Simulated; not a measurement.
# MoPbO4 (Wulfenite): the cost of one run

Method: DFT PBE, scalar-relativistic, plane waves, PAW.

1 further run of the same task is left out (set aside as unsound or not needed).

## 1. The system as given

The structure is tetragonal, space group I4_1/a (No. 88). The conventional cell has a = 5.510 Å, b = 5.510 Å, c = 12.309 Å, α = 90.00°, β = 90.00°, γ = 90.00°. Around Mo (site symmetry -4) lie 4 O at 1.79 Å. Around Pb (site symmetry -4) lie 8 O at 2.66 to 2.68 Å. O (site symmetry 1) is surrounded by 1 Mo at 1.79 Å.

As a file:

```
CELL_PARAMETERS angstrom
-2.75487 2.75487 6.15454
2.75487 -2.75487 6.15454
2.75487 2.75487 -6.15454
ATOMIC_POSITIONS crystal
Mo 0.25000 0.75000 0.50000
Mo 0.50000 0.50000 0.00000
Pb 0.75000 0.25000 0.50000
Pb 0.00000 0.00000 0.00000
O 0.03539 0.90466 0.60004
O 0.65466 0.55462 0.36927
O 0.30462 0.43535 0.39996
O 0.18535 0.28539 0.63073
O 0.71461 0.34534 0.89996
O 0.09534 0.69538 0.13073
O 0.44538 0.81465 0.10004
O 0.56465 0.96461 0.86927
```

This cell was relaxed beforehand with the same method: volume 15.57 Å³/atom, gap on the mesh 2.86 eV.

## 2. Static run: bands, density of states and charges

File input.yaml:

```yaml
crystal:
  lattice:
    - [-2.7548739383, 2.7548739383, 6.1545442403]
    - [2.7548739383, -2.7548739383, 6.1545442403]
    - [2.7548739383, 2.7548739383, -6.1545442403]
  atoms:
    - { symbol: Mo, position: [0.25, 0.75, 0.5] }
    - { symbol: Mo, position: [0.5, 0.5, 0.0] }
    - { symbol: Pb, position: [0.75, 0.25, 0.5] }
    - { symbol: Pb, position: [0.0, 0.0, 0.0] }
    - { symbol: O, position: [0.0353886305, 0.9046605189, 0.6000355781] }
    - { symbol: O, position: [0.6546605189, 0.5546249408, 0.3692718884] }
    - { symbol: O, position: [0.3046249408, 0.4353530524, 0.3999644219] }
    - { symbol: O, position: [0.1853530524, 0.2853886305, 0.6307281116] }
    - { symbol: O, position: [0.7146113695, 0.3453394811, 0.8999644219] }
    - { symbol: O, position: [0.0953394811, 0.6953750592, 0.1307281116] }
    - { symbol: O, position: [0.4453750592, 0.8146469476, 0.1000355781] }
    - { symbol: O, position: [0.5646469476, 0.9646113695, 0.8692718884] }
basis:
  ecutwfc: 420
kpoints:
  mp_grid: { grid: [6, 6, 6] }
  band_path:
    path:
      - [[0.0, 0.0, 0.0], [0.0, 0.0, 0.5], [0.25, 0.25, 0.25], [0.0, 0.5, 0.0], [0.0, 0.0, 0.0], [0.5, 0.5, -0.5], [0.30009007, 0.69990993, -0.30009007]]
      - [[-0.30009007, 0.30009007, 0.30009007], [0.0, 0.0, 0.0]]
      - [[0.0, 0.0, 0.5], [-0.10018015, 0.10018015, 0.5]]
      - [[0.5, 0.5, -0.10018015], [0.5, 0.5, -0.5]]
    npoints: 10
hamiltonian:
  xc: pbe
scf:
  occupations: { method: gaussian, width: 0.02 }
  n_extra_bands: 30
output:
  forces: true
  stress: true
  eigenvalues: true
  populations: true
  dos: { projected: true, de: 0.02, nscf_kmesh: { grid: [9, 9, 9] } }
  bader: false
  write_density: true
  write_potential: true
  elf: true
  volumetric_format: npy
```

Run with:

```
$ dft run input.yaml --threads 4 --pin off --max-ram 10240MiB --backend cpu --events-out ev --progress --plain --runs-dir out
```

What time and memory should one allow on 4 threads of Intel Xeon 6975P-C (Granite Rapids), shared host?

About 20 s, with a peak of 1.3 GiB.
